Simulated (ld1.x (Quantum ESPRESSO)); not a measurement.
**Pseudopotential generation for osmium: TM, PBEsol**

Task: generate the file, and judge it by its errors in other configurations, its logarithmic derivatives, its ghosts and its cutoff.

Program: ld1.x (Quantum ESPRESSO) 7.5. Reference atom: PBEsol, scalar-relativistic, spherical and spin-unpolarised. All values are calculated.

## 1. The atom and the settings

The settings as typed:

| Item | Value |
| --- | --- |
| element | osmium (Os, Z = 76) |
| type | norm-conserving Troullier–Martins (Kleinman–Bylander form) |
| frozen core | [Xe] 4f14 |
| valence charge | 8 |
| reference configuration | 5d6 6s2 6p0 |
| partial waves | 6s (bound): rc 1.62 bohr; 5d (bound): rc 1.04 bohr; 6p (bound, empty): rc 2.98 bohr |
| local potential | the p channel |
| core correction | a·sin(br)/r model core, default radius (core density twice the valence density) |

The outer shells as boxes (Hund's rule for the drawing; the calculation is spin-unpolarised):

```
[Xe] core
4f [↑↓][↑↓][↑↓][↑↓][↑↓][↑↓][↑↓]
5d [↑↓][↑ ][↑ ][↑ ][↑ ]
6s [↑↓]
6p [  ][  ][  ]
```

## 2. Generating the potential

Input file Os.in:

```
 &input
   title='Os', zed=76., rel=1, dft='PBESOL', iswitch=3,
   config='[Xe] 4f14 5d6 6s2 6p0',
   nld=3, rlderiv=3.25, eminld=-2.0, emaxld=5.0, deld=0.02
 /
 &inputp
   pseudotype=2, tm=.true., lloc=1,
   nlcc=.true.,
   file_pseudopw='Os.UPF', file_wfcaegen='ae.wfc', file_wfcncgen='nc.wfc', file_beta='beta', file_chi='chi'
 /
3
6S  1  0   2.00   0.00  1.62  1.62  0.0
5D  3  2   6.00   0.00  1.04  1.04  0.0
6P  2  1   0.00   0.00  2.98  2.98  0.0
 &test
   configts(1)='5d6 6s2 6p0'
 /
```

Launch:

```
$ ld1.x < Os.in > Os.out
```

The output, Os.out (without the banner and most projector matrices):

```text
     Program LD1 v.7.5
     --------------------------- All-electron run ----------------------------

     Os
     scalar relativistic calculation

     atomic number is 76.00
     dft =PBESOL   lsd =0 sic =0 latt =0  beta=0.20 tr2=1.0E-14
     Exchange-correlation= PBESOL
                           (   1   4  10   8   0   0   0)
     mesh =1275 r(mesh) =  98.91557 a.u. xmin = -7.00 dx = 0.01250
     1 Ry =  13.60569312 eV, c = 137.03599908

     n l     nl                  e(Ry)          e(Ha)          e(eV)
     1 0     1S 1( 2.00)     -5428.1758     -2714.0879    -73854.0935
     2 0     2S 1( 2.00)      -945.3856      -472.6928    -12862.6268
     2 1     2P 1( 6.00)      -823.2099      -411.6050    -11200.3415
     3 0     3S 1( 2.00)      -219.9895      -109.9948     -2993.1102
     3 1     3P 1( 6.00)      -184.1242       -92.0621     -2505.1369
     4 0     4S 1( 2.00)       -46.4009       -23.2004      -631.3158
     4 1     4P 1( 6.00)       -34.6380       -17.3190      -471.2743
     3 2     3D 1(10.00)      -144.0654       -72.0327     -1960.1092
     5 0     5S 1( 2.00)        -6.7323        -3.3662       -91.5981
     5 1     5P 1( 6.00)        -3.7382        -1.8691       -50.8611
     4 2     4D 1(10.00)       -20.0430       -10.0215      -272.6991
     4 3     4F 1(14.00)        -3.8235        -1.9118       -52.0217
     5 2     5D 1( 6.00)        -0.4620        -0.2310        -6.2855
     6 0     6S 1( 2.00)        -0.4548        -0.2274        -6.1873
     6 1     6P 1( 0.00)        -0.0906        -0.0453        -1.2329

     final scf error:  2.9E-16 reached in  29 iterations

     Etot =  -34497.821360 Ry,  -17248.910680 Ha, -469366.770842 eV

     Ekin =   38242.691081 Ry,   19121.345541 Ha,  520318.319048 eV
     Encl =  -85517.352213 Ry,  -42758.676107 Ha,-1163522.850902 eV
     Eh   =   13443.271206 Ry,    6721.635603 Ha,  182905.022594 eV
     Exc  =    -666.431434 Ry,    -333.215717 Ha,   -9067.261582 eV

     normalization and overlap integrals

     s(1S/1S) =  1.000000  <r> =   0.0177  <r2> =    0.0004  r(max) =   0.0110
     s(2S/2S) =  1.000000  <r> =   0.0749  <r2> =    0.0066  r(max) =   0.0636
     s(2P/2P) =  1.000000  <r> =   0.0673  <r2> =    0.0055  r(max) =   0.0520
     s(3S/3S) =  1.000000  <r> =   0.1939  <r2> =    0.0430  r(max) =   0.1794
     s(3P/3P) =  1.000000  <r> =   0.1946  <r2> =    0.0439  r(max) =   0.1772
     s(4S/4S) =  1.000000  <r> =   0.4319  <r2> =    0.2106  r(max) =   0.4042
     s(4P/4P) =  1.000000  <r> =   0.4596  <r2> =    0.2402  r(max) =   0.4250
     s(3D/3D) =  1.000000  <r> =   0.1762  <r2> =    0.0364  r(max) =   0.1450
     s(5S/5S) =  1.000000  <r> =   1.0056  <r2> =    1.1355  r(max) =   0.9110
     s(5P/5P) =  1.000000  <r> =   1.1694  <r2> =    1.5497  r(max) =   1.0323
     s(4D/4D) =  1.000000  <r> =   0.4891  <r2> =    0.2769  r(max) =   0.4357
     s(4F/4F) =  1.000000  <r> =   0.5566  <r2> =    0.3823  r(max) =   0.4042
     s(5D/5D) =  1.000000  <r> =   1.8164  <r2> =    3.9945  r(max) =   1.3590
     s(6S/6S) =  1.000000  <r> =   2.9655  <r2> =   10.0668  r(max) =   2.4763
     s(6P/6P) =  1.000000  <r> =   4.6432  <r2> =   25.6773  r(max) =   3.5140

     ------------------------ End of All-electron run ------------------------

     --------------------- Generating NC pseudopotential ---------------------

      Generating local pot.: lloc=1, matching radius rcloc =   2.9800

      Computing core charge for nlcc:

       r > 1.31 : true rho core
       r < 1.31 : rho core = a sin(br)/r    a=  11.14  b=   1.98

      Integrated core pseudo-charge :  10.30

      Wfc   6S  rcut= 1.639  Using Troullier-Martins method

      Wfc   5D  rcut= 1.045  Using Troullier-Martins method

     ------------------- End of pseudopotential generation -------------------

     [... the all-electron block is printed once more ...]


     Computing logarithmic derivative in   3.23988
     Computing logarithmic derivative in   3.23988
     Computing the partial wave expansion
     R is outside the sphere for l=    0 j= 0.00
       no projector for channel:   1
     R is outside the sphere for l=    2 j= 0.00

     ---------------------- Testing the pseudopotential ----------------------

     Os
     scalar relativistic calculation

     atomic number is 76.00   valence charge is  8.00
     dft =PBESOL   lsd =0 sic =0 latt =0  beta=0.20 tr2=1.0E-14
     mesh =1275 r(mesh) =  98.91557 xmin = -7.00 dx = 0.01250

     n l     nl             e AE (Ry)        e PS (Ry)    De AE-PS (Ry)
     3 2     5D   1( 6.00)       -0.46198       -0.46183       -0.00014
     1 0     6S   1( 2.00)       -0.45476       -0.45475       -0.00001
     2 1     6P   1( 0.00)       -0.09062       -0.09062        0.00000

     eps = 5.8E-15  iter =  8

     Etot =  -34497.821360 Ry,  -17248.910680 Ha, -469366.770842 eV
     Etotps =   -45.149325 Ry,     -22.574663 Ha,    -614.287863 eV

     Ekin =      25.687352 Ry,      12.843676 Ha,     349.494223 eV
     Encl =     -48.691073 Ry,     -24.345536 Ha,    -662.475795 eV
     Ehrt =      27.897665 Ry,      13.948832 Ha,     379.567068 eV
     Ecxc =     -22.894725 Ry,     -11.447363 Ha,    -311.498606 eV
     (Ecc =     -14.532912 Ry,      -7.266456 Ha,    -197.730345 eV)
     Epseu=     -27.148544 Ry,     -13.574272 Ha,    -369.374752 eV

     ---------------------- End of pseudopotential test ----------------------
```

It took 1.6 s on 1 thread of Neoverse-V2, shared host. (Generation and the later configuration tests together.)

All-electron and pseudo partial waves u(r) = r·R(r), from the program's wave files:

| r (bohr) | 5d AE | 5d PS |
| --- | --- | --- |
| 0.149 | 0.1899 | 0.0167 |
| 0.298 | -0.2986 | 0.0983 |
| 0.447 | -0.3114 | 0.2072 |
| 0.596 | -0.0123 | 0.2979 |
| 0.745 | 0.3097 | 0.4038 |
| 0.894 | 0.5523 | 0.5590 |
| 1.043 | 0.7037 | 0.7037 |
| 1.192 | 0.7804 | 0.7804 |
| 1.341 | 0.8041 | 0.8041 |
| 1.490 | 0.7930 | 0.7930 |
| 1.639 | 0.7608 | 0.7608 |
| 1.788 | 0.7168 | 0.7168 |
| 1.937 | 0.6671 | 0.6671 |
| 2.086 | 0.6157 | 0.6157 |
| 2.235 | 0.5649 | 0.5649 |
| 2.384 | 0.5161 | 0.5161 |
| 2.533 | 0.4700 | 0.4700 |
| 2.682 | 0.4270 | 0.4270 |
| 2.831 | 0.3872 | 0.3872 |
| 2.980 | 0.3506 | 0.3506 |
| 3.129 | 0.3170 | 0.3170 |
| 3.278 | 0.2864 | 0.2864 |
| 3.427 | 0.2585 | 0.2585 |
| 3.576 | 0.2331 | 0.2331 |
| 3.725 | 0.2101 | 0.2101 |
| 3.874 | 0.1892 | 0.1892 |

## 3. Testing the new file in other configurations

Input file Os.test.in:

```
 &input
   title='Os', zed=76., rel=1, dft='PBESOL', iswitch=2,
   config='[Xe] 4f14 5d6 6s2 6p0'
 /
 &test
   file_pseudo='Os.UPF', nconf=8,
   configts(1)='5d6 6s2 6p0',
   configts(2)='5d6 6s1 6p0',
   configts(3)='5d6 6s0 6p0',
   configts(4)='5d5 6s0 6p0',
   configts(5)='5d7 6s0 6p0',
   configts(6)='5d5 6s2 6p1',
   configts(7)='5d5 6s2 6p0',
   configts(8)='5d6 6s0 6p1'
 /
```

Launch:

```
$ ld1.x < Os.test.in > Os.test.out
```

Os.test.out, the pseudopotential blocks:

```text
     ---------------------- Testing the pseudopotential ----------------------

     Os
     scalar relativistic calculation

     atomic number is 76.00   valence charge is  8.00
     dft =PBESOL   lsd =0 sic =0 latt =0  beta=0.20 tr2=1.0E-14
     mesh =1275 r(mesh) =  98.91557 xmin = -7.00 dx = 0.01250

     n l     nl             e AE (Ry)        e PS (Ry)    De AE-PS (Ry)
     3 2     5D   1( 6.00)       -0.46198       -0.46183       -0.00014
     1 0     6S   1( 2.00)       -0.45476       -0.45475       -0.00001
     2 1     6P   1( 0.00)       -0.09062       -0.09062        0.00000

     eps = 5.7E-15  iter =  5

     Etot =  -34497.821361 Ry,  -17248.910680 Ha, -469366.770844 eV
     Etotps =   -45.149325 Ry,     -22.574662 Ha,    -614.287854 eV

     Ekin =      25.687352 Ry,      12.843676 Ha,     349.494230 eV
     Encl =     -48.691073 Ry,     -24.345536 Ha,    -662.475793 eV
     Ehrt =      27.897665 Ry,      13.948832 Ha,     379.567066 eV
     Ecxc =     -22.894725 Ry,     -11.447363 Ha,    -311.498606 eV
     (Ecc =     -14.532912 Ry,      -7.266456 Ha,    -197.730345 eV)
     Epseu=     -27.148543 Ry,     -13.574272 Ha,    -369.374751 eV

     ---------------------- End of pseudopotential test ----------------------

     ---------------------- Testing the pseudopotential ----------------------

     Os
     [...]
     n l     nl             e AE (Ry)        e PS (Ry)    De AE-PS (Ry)
     3 2     5D   1( 6.00)       -1.04243       -1.04397        0.00154
     1 0     6S   1( 1.00)       -0.96931       -0.97118        0.00187
     2 1     6P   1( 0.00)       -0.51879       -0.51955        0.00076

     eps = 7.7E-15  iter = 14

     Etot =  -34497.114030 Ry,  -17248.557015 Ha, -469357.147125 eV
     Etotps =   -44.441014 Ry,     -22.220507 Ha,    -604.650796 eV
     dEtot_ae =       0.707330 Ry
     dEtot_ps =       0.708311 Ry,   Delta E=      -0.000980 Ry

     [...]
     ---------------------- End of pseudopotential test ----------------------

     ---------------------- Testing the pseudopotential ----------------------

     Os
     [...]
     n l     nl             e AE (Ry)        e PS (Ry)    De AE-PS (Ry)
     3 2     5D   1( 6.00)       -1.68717       -1.69613        0.00895  !
     1 0     6S   1( 0.00)       -1.52758       -1.53570        0.00813  !
     2 1     6P   1( 0.00)       -1.00186       -1.00601        0.00415

     eps = 1.6E-15  iter =  7

     Etot =  -34495.868979 Ry,  -17247.934490 Ha, -469340.207344 eV
     Etotps =   -43.191111 Ry,     -21.595556 Ha,    -587.645007 eV
     dEtot_ae =       1.952381 Ry
     dEtot_ps =       1.958213 Ry,   Delta E=      -0.005832 Ry

     [...]
     ---------------------- End of pseudopotential test ----------------------

     ---------------------- Testing the pseudopotential ----------------------

     Os
     [...]
     n l     nl             e AE (Ry)        e PS (Ry)    De AE-PS (Ry)
     3 2     5D   1( 5.00)       -2.57362       -2.61242        0.03880  !
     1 0     6S   1( 0.00)       -2.23323       -2.26090        0.02767  !
     2 1     6P   1( 0.00)       -1.61084       -1.62165        0.01081  !

     eps = 8.8E-16  iter =  7

     Etot =  -34493.746456 Ry,  -17246.873228 Ha, -469311.328938 eV
     Etotps =   -41.045090 Ry,     -20.522545 Ha,    -558.446894 eV
     dEtot_ae =       4.074905 Ry
     dEtot_ps =       4.104235 Ry,   Delta E=      -0.029330 Ry

     [...]
     ---------------------- End of pseudopotential test ----------------------

     ---------------------- Testing the pseudopotential ----------------------

     Os
     [...]
     n l     nl             e AE (Ry)        e PS (Ry)    De AE-PS (Ry)
     3 2     5D   1( 7.00)       -0.90210       -0.89345       -0.00866  !
     1 0     6S   1( 0.00)       -0.89438       -0.89644        0.00207
     2 1     6P   1( 0.00)       -0.47209       -0.47585        0.00377

     eps = 3.0E-16  iter = 10

     Etot =  -34497.153992 Ry,  -17248.576996 Ha, -469357.690832 eV
     Etotps =   -44.475114 Ry,     -22.237557 Ha,    -605.114759 eV
     dEtot_ae =       0.667369 Ry
     dEtot_ps =       0.674210 Ry,   Delta E=      -0.006842 Ry

     [...]
     ---------------------- End of pseudopotential test ----------------------

     ---------------------- Testing the pseudopotential ----------------------

     Os
     [...]
     n l     nl             e AE (Ry)        e PS (Ry)    De AE-PS (Ry)
     3 2     5D   1( 5.00)       -0.71084       -0.72556        0.01472  !
     1 0     6S   1( 2.00)       -0.59797       -0.60060        0.00263
     2 1     6P   1( 1.00)       -0.17662       -0.17429       -0.00234

     eps = 4.4E-15  iter = 13

     Etot =  -34497.369314 Ry,  -17248.684657 Ha, -469360.620441 eV
     Etotps =   -44.689464 Ry,     -22.344732 Ha,    -608.031128 eV
     dEtot_ae =       0.452046 Ry
     dEtot_ps =       0.459861 Ry,   Delta E=      -0.007815 Ry

     [...]
     ---------------------- End of pseudopotential test ----------------------

     ---------------------- Testing the pseudopotential ----------------------

     Os
     [...]
     n l     nl             e AE (Ry)        e PS (Ry)    De AE-PS (Ry)
     3 2     5D   1( 5.00)       -1.19364       -1.20543        0.01179  !
     1 0     6S   1( 2.00)       -1.04623       -1.04859        0.00236
     2 1     6P   1( 0.00)       -0.56570       -0.56355       -0.00215

     eps = 2.6E-15  iter = 21

     Etot =  -34497.004233 Ry,  -17248.502116 Ha, -469355.653255 eV
     Etotps =   -44.326765 Ry,     -22.163383 Ha,    -603.096367 eV
     dEtot_ae =       0.817128 Ry
     dEtot_ps =       0.822559 Ry,   Delta E=      -0.005431 Ry

     [...]
     ---------------------- End of pseudopotential test ----------------------

     ---------------------- Testing the pseudopotential ----------------------

     Os
     [...]
     n l     nl             e AE (Ry)        e PS (Ry)    De AE-PS (Ry)
     3 2     5D   1( 6.00)       -1.14708       -1.15534        0.00826  !
     1 0     6S   1( 0.00)       -1.04423       -1.04901        0.00479
     2 1     6P   1( 1.00)       -0.58084       -0.58075       -0.00009

     eps = 6.1E-15  iter =  9

     Etot =  -34496.657122 Ry,  -17248.328561 Ha, -469350.930565 eV
     Etotps =   -43.981155 Ry,     -21.990578 Ha,    -598.394102 eV
     dEtot_ae =       1.164239 Ry
     dEtot_ps =       1.168169 Ry,   Delta E=      -0.003930 Ry

     [...]
     ---------------------- End of pseudopotential test ----------------------
```

Excitation and ionisation energies from 5d6 6s2 6p0, with the error of the potential.

```csv
valence configuration,charge,ΔE all-electron (eV),error AE − PS (meV)
5d6 6s1 6p0,+1,9.624,-13
5d6 6s0 6p0,+2,26.563,-79
5d5 6s0 6p0,+3,55.442,-399
5d7 6s0 6p0,+1,9.080,-93
5d5 6s2 6p1,0,6.150,-106
5d5 6s2 6p0,+1,11.118,-74
5d6 6s0 6p1,+1,15.840,-53
```

## 4. Logarithmic derivatives

Taken from the files of the generation run. The phase is arctan(r·u′/u) with u = r·R, unwrapped, with energies in Ry. A pole is an energy at which the radial function vanishes at the test radius. The pseudo phase is shifted by a multiple of π to meet the all-electron one at the reference energy. Levels narrower than the energy grid can be missing from the poles. The last column is the largest difference on the grid between −1 and +1 Ry.

```tsv
channel	radius (bohr)	reference (Ry)	poles AE	poles PS	window around the reference with phases within 0.05 rad (Ry)	largest difference near zero (rad)
s	3.24	-0.45	0.43	0.41, 2.94, 4.78	below 1.4	0.013
p	3.24	-0.09	1.56	1.45	below 2.3	0.011
d	3.24	-0.46	-0.30, 3.58	-0.29, 4.73	below 0.5	0.127
```

Phases (rad) along the scan:

| E (Ry) | d AE | d PS | p AE | p PS |
| --- | --- | --- | --- | --- |
| -2.00 | 1.347 | 1.350 | 1.328 | 1.325 |
| -1.52 | 1.307 | 1.311 | 1.281 | 1.279 |
| -1.04 | 1.215 | 1.223 | 1.199 | 1.196 |
| -0.56 | -0.072 | -0.052 | 1.006 | 1.004 |
| -0.08 | -1.722 | -1.710 | 0.237 | 0.237 |
| 0.40 | -1.890 | -1.853 | -1.076 | -1.084 |
| 0.88 | -2.143 | -2.017 | -1.412 | -1.424 |
| 1.36 | -3.030 | -2.401 | -1.537 | -1.553 |
| 1.84 | -4.179 | -3.499 | -1.611 | -1.639 |
| 2.32 | -4.490 | -4.237 | -1.673 | -1.727 |
| 2.80 | -4.611 | -4.471 | -1.745 | -1.882 |
| 3.28 | -4.680 | -4.576 | -1.859 | -2.511 |
| 3.76 | -4.729 | -4.637 | -2.146 | -4.184 |
| 4.24 | -4.774 | -4.679 | -3.334 | -4.512 |
| 4.72 | -4.823 | -4.712 | -4.264 | -4.618 |

## 5. Cutoff and ghost test in a Bessel basis

This step uses the generator's waves and projectors in a separate script. Basis: spherical Bessel functions vanishing at 20 bohr, q² up to the cutoff; potential fixed at the reference.

All-electron valence levels (Ry): 6s -0.4548, 5d -0.4620, 6p -0.0906. The lowest levels of each channel (Ry) by cutoff; the last column sums, over occupied levels, occupation times the distance from the level at 400 Ry. A positive value at high cutoff is not a bound level.

| cutoff (Ry) | s #1 | d #1 | p #1 | f #1 | Σ f·Δε (mRy) |
| --- | --- | --- | --- | --- | --- |
| 8 | -0.3355 | 0.0522 | -0.0904 | 0.1131 | 3323.0 |
| 18 | -0.3741 | -0.2383 | -0.0906 | 0.1131 | 1502.9 |
| 30 | -0.4203 | -0.3338 | -0.0906 | 0.1131 | 837.3 |
| 50 | -0.4376 | -0.3522 | -0.0906 | 0.1131 | 692.5 |
| 80 | -0.4525 | -0.3917 | -0.0906 | 0.1131 | 425.6 |
| 120 | -0.4542 | -0.4517 | -0.0906 | 0.1131 | 62.2 |
| 160 | -0.4546 | -0.4615 | -0.0906 | 0.1131 | 2.8 |
| 180 | -0.4546 | -0.4616 | -0.0906 | 0.1131 | 2.4 |
| 230 | -0.4547 | -0.4618 | -0.0906 | 0.1131 | 0.9 |
| 300 | -0.4547 | -0.4618 | -0.0906 | 0.1131 | 0.4 |
| 400 | -0.4548 | -0.4619 | -0.0906 | 0.1131 | 0.0 |

The sum stays within 10 mRy from 160 Ry and within 1 mRy from 230 Ry. The sum leaves out empty levels, which can need more. Ghost test: no level below the all-electron spectrum of its channel (s, d, p, f tested).

## 6. Summary of results

| quantity | value |
| --- | --- |
| cutoffs for 10 and 1 mRy, occupied levels | 160 Ry and 230 Ry |
| bound ghosts | none found |
| largest test error (AE − PS) | -399 meV, for 5d5 6s0 6p0 |
| largest phase difference near zero energy, channels read | 0.127 rad |

By total energies transferability is poor: the largest error is 399 meV on 55.4 eV, for 5d5 6s0 6p0. That test lies far up in energy; among those under 40 eV, nearer to bonding, the largest error is 106 meV. By its cutoff, 160 Ry for the looser tolerance, it is very hard. The slowest occupied level is 5d: taken alone it needs 160 Ry to come within 1 mRy, against 110 Ry for 6s. It is free of bound ghosts as far as tested. Near zero energy the largest phase difference among the channels read is 0.13 rad, in the d channel. All of this concerns the isolated atom, not yet a solid.
